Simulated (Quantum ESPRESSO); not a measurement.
Crystal: WS.

```
W S
1.0
    -2.15647    2.15647    2.47473
     2.15647   -2.15647    2.47473
     2.15647    2.15647   -2.47473
W S
1 1
Direct
  0.50000 0.50000 0.00000
  0.00000 0.00000 0.00000
```

The cell was built by a generator and needn't be a form met in nature.

Base run:

```yaml
Program: Quantum ESPRESSO 7.5
Functional: PBE
Potentials_or_basis: SSSP 1.3 efficiency PBE
Cutoff: 748 eV
Density_cutoff: 5987 eV
k_mesh: 9 × 9 × 9
Occupations: fermi-dirac, width 0.05 eV
Spin: no spin polarisation
Hubbard_terms: W d U = 4 eV
```

Its results: band gap on the k mesh none (metal or under the smearing width); pressure -16.8 GPa.

Task: The run is repeated on the same cell with these changes: hubbard terms from W d U = 4 eV to W d U = 1 eV. What comes out?

Result: Band gap on the k mesh none (metal or under the smearing width); pressure -23.2 GPa.


Not every run made on this cell is shown here.

Cost: of two timed runs behind this (PBE+U single point; inputs of 2 atoms), the shorter took 77 s of wall time and the longer 1.7 min, on one thread of Arm Neoverse V2. Launch command: `OMP_NUM_THREADS=1 pw.x -in pw.in > pw.out`. The hosts were shared, so the times are rough.
